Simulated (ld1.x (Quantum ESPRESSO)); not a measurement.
# An RRKJ potential for Zn, from input to tests

Task: generate the file, and judge it by its errors in other configurations, its logarithmic derivatives, its ghosts and its cutoff.

Method: ld1.x (Quantum ESPRESSO) 7.5, PBE, scalar-relativistic.

## 1. The design

Typed settings, in words:

```
element                 : zinc (Zn, Z = 30)
type                    : norm-conserving RRKJ (Kleinman–Bylander form)
frozen core             : [Ne] 3s2
valence charge          : 18
reference configuration : 3p6 3d10 4s1 4p0 (charge +1)
partial waves           : 3p (bound): rc 0.95 bohr; 3d (bound): rc 1.10 bohr; 4f channel at 0.4 Ry: rc 1.15 bohr; 4s (bound): rc 1.45 bohr
local potential         : the s channel
core correction         : not asked for
```

An earlier all-electron run gives the scale for the radii.

All-electron outer shells of the reference configuration (PBE, scalar-relativistic, ld1.x):

```csv
shell,level (eV),outermost node (bohr),outermost maximum (bohr)
2p,-1013.55,–,0.15
3s,-138.90,0.28,0.59
3p,-93.08,0.25,0.59
3d,-19.76,–,0.57
4s,-14.00,0.84,1.99
4p,-7.78,0.91,2.55
```

## 2. Generating the potential

Zn.in

```
 &input
   title='Zn', zed=30., rel=1, dft='PBE', iswitch=3,
   config='[Ar] 3d10 4s1 4p0 4f-2',
   nld=4, rlderiv=1.60, eminld=-9.0, emaxld=5.0, deld=0.04
 /
 &inputp
   pseudotype=2, tm=.false., rho0=0.005, lloc=0,
   nlcc=.false.,
   file_pseudopw='Zn.UPF', file_wfcaegen='ae.wfc', file_wfcncgen='nc.wfc', file_beta='beta', file_chi='chi'
 /
4
3P  2  1   6.00   0.00  0.95  0.95  0.0
3D  3  2  10.00   0.00  1.10  1.10  0.0
4F  4  3  -2.00   0.40  1.15  1.15  0.0
4S  1  0   1.00   0.00  1.45  1.45  0.0
 &test
   configts(1)='3p6 3d10 4s1 4p0'
 /
```

On the command line:

```
$ ld1.x < Zn.in > Zn.out
```

What the program wrote to Zn.out (without the banner and most projector matrices):

```text
     Program LD1 v.7.5
     --------------------------- All-electron run ----------------------------

     Zn
     scalar relativistic calculation

     atomic number is 30.00
     dft =PBE   lsd =0 sic =0 latt =0  beta=0.20 tr2=1.0E-14
     Exchange-correlation= PBE
                           (   1   4   3   4   0   0   0)
     mesh =1201 r(mesh) =  99.36527 a.u. xmin = -7.00 dx = 0.01250
     1 Ry =  13.60569312 eV, c = 137.03599908

     n l     nl                  e(Ry)          e(Ha)          e(eV)
     1 0     1S 1( 2.00)      -700.8427      -350.4213     -9535.4506
     2 0     2S 1( 2.00)       -85.8347       -42.9173     -1167.8400
     2 1     2P 1( 6.00)       -74.4948       -37.2474     -1013.5532
     3 0     3S 1( 2.00)       -10.2090        -5.1045      -138.8999
     3 1     3P 1( 6.00)        -6.8416        -3.4208       -93.0845
     3 2     3D 1(10.00)        -1.4523        -0.7262       -19.7601
     4 0     4S 1( 1.00)        -1.0288        -0.5144       -13.9976
     4 1     4P 1( 0.00)        -0.5716        -0.2858        -7.7776

     final scf error:  7.7E-15 reached in  33 iterations

     Etot =   -3591.314101 Ry,   -1795.657050 Ha,  -48862.317563 eV

     Ekin =    3648.525534 Ry,    1824.262767 Ha,   49640.718766 eV
     Encl =   -8633.944473 Ry,   -4316.972237 Ha, -117470.798947 eV
     Eh   =    1536.713277 Ry,     768.356639 Ha,   20908.049269 eV
     Exc  =    -142.608439 Ry,     -71.304219 Ha,   -1940.286651 eV

     normalization and overlap integrals

     s(1S/1S) =  1.000000  <r> =   0.0503  <r2> =    0.0034  r(max) =   0.0329
     s(2S/2S) =  1.000000  <r> =   0.2262  <r2> =    0.0604  r(max) =   0.1894
     s(2P/2P) =  1.000000  <r> =   0.1983  <r2> =    0.0482  r(max) =   0.1513
     s(3S/3S) =  1.000000  <r> =   0.6813  <r2> =    0.5366  r(max) =   0.5908
     s(3P/3P) =  1.000000  <r> =   0.7137  <r2> =    0.6021  r(max) =   0.5908
     s(3D/3D) =  1.000000  <r> =   0.8969  <r2> =    1.0766  r(max) =   0.5691
     s(4S/4S) =  1.000000  <r> =   2.4011  <r2> =    6.6447  r(max) =   1.9864
     s(4P/4P) =  1.000000  <r> =   3.1548  <r2> =   11.5875  r(max) =   2.5505

     ------------------------ End of All-electron run ------------------------

     --------------------- Generating NC pseudopotential ---------------------

      Generating local pot.: lloc=0, matching radius rcloc =   1.4500

      Wfc   3P  rcut= 0.950  Estimated cut-off energy=      199.58 Ry
      This function has    0 nodes for 0 < r <    0.950

      Wfc   3D  rcut= 1.104  Estimated cut-off energy=      191.99 Ry
      This function has    0 nodes for 0 < r <    1.104

      Wfc   4F  rcut= 1.160  Estimated cut-off energy=      207.69 Ry
      This function has    0 nodes for 0 < r <    1.160

     ------------------- End of pseudopotential generation -------------------

     [... the all-electron block is printed once more ...]


     Computing logarithmic derivative in   1.59611
     Message from routine run_pseudo:
     Warning: convergence not achieved
     Computing logarithmic derivative in   1.59611
     Computing the partial wave expansion
       no projector for channel:   0
     R is outside the sphere for l=    1 j= 0.00
     R is outside the sphere for l=    2 j= 0.00
     R is outside the sphere for l=    3 j= 0.00

     ---------------------- Testing the pseudopotential ----------------------

     Zn
     scalar relativistic calculation

     atomic number is 30.00   valence charge is 18.00
     dft =PBE   lsd =0 sic =0 latt =0  beta=0.20 tr2=1.0E-14
     mesh =1201 r(mesh) =  99.36527 xmin = -7.00 dx = 0.01250

     n l     nl             e AE (Ry)        e PS (Ry)    De AE-PS (Ry)
     2 1     3P   1( 6.00)       -6.84159       -6.84158       -0.00000
     3 2     3D   1(10.00)       -1.45234       -1.45234        0.00000
     1 0     4S   1( 1.00)       -1.02881       -1.02880       -0.00000
     3 1     4P   1( 0.00)       -0.57164       -0.49608       -0.07556  !

     eps = 1.2E-12  iter =201

     Etot =   -3591.314101 Ry,   -1795.657050 Ha,  -48862.317563 eV
     Etotps =  -342.262376 Ry,    -171.131188 Ha,   -4656.716855 eV

     Ekin =     239.215935 Ry,     119.607968 Ha,    3254.698605 eV
     Encl =    -554.676363 Ry,    -277.338182 Ha,   -7546.756382 eV
     Ehrt =     296.044926 Ry,     148.022463 Ha,    4027.896410 eV
     Ecxc =     -34.402151 Ry,     -17.201076 Ha,    -468.065114 eV
     Epseu=    -288.444722 Ry,    -144.222361 Ha,   -3924.490374 eV

     ---------------------- End of pseudopotential test ----------------------
```

Run time: 5.2 s. Hardware: 1 thread, shared host. This counts the later configuration tests of the new file too.

All-electron and pseudo partial waves u(r) = r·R(r), from the program's wave files:

```csv
r (bohr),4s AE,4s PS,3d AE,3d PS
0.072,0.0268,0.0264,0.0585,0.0087
0.145,0.1873,0.0526,0.2593,0.0664
0.217,0.1161,0.0771,0.5036,0.1996
0.290,-0.0476,0.1003,0.7219,0.4086
0.362,-0.1932,0.1209,0.8800,0.6539
0.435,-0.2832,0.1395,0.9807,0.8915
0.507,-0.3109,0.1558,1.0294,1.0679
0.580,-0.2884,0.1708,1.0398,1.1605
0.652,-0.2312,0.1851,1.0233,1.1666
0.725,-0.1512,0.2005,0.9890,1.1088
0.798,-0.0599,0.2183,0.9441,1.0199
0.870,0.0338,0.2398,0.8944,0.9300
0.942,0.1261,0.2668,0.8423,0.8534
1.015,0.2150,0.3010,0.7894,0.7909
1.088,0.2972,0.3427,0.7376,0.7376
1.160,0.3705,0.3903,0.6884,0.6884
1.232,0.4357,0.4420,0.6416,0.6416
1.305,0.4936,0.4947,0.5968,0.5968
1.378,0.5434,0.5434,0.5546,0.5546
1.450,0.5849,0.5849,0.5157,0.5157
1.522,0.6194,0.6194,0.4794,0.4794
1.595,0.6477,0.6477,0.4450,0.4450
1.668,0.6700,0.6700,0.4131,0.4131
1.740,0.6864,0.6864,0.3838,0.3838
1.812,0.6979,0.6979,0.3565,0.3565
1.885,0.7051,0.7051,0.3308,0.3308
```

(Part 1 of 2 ends here.)
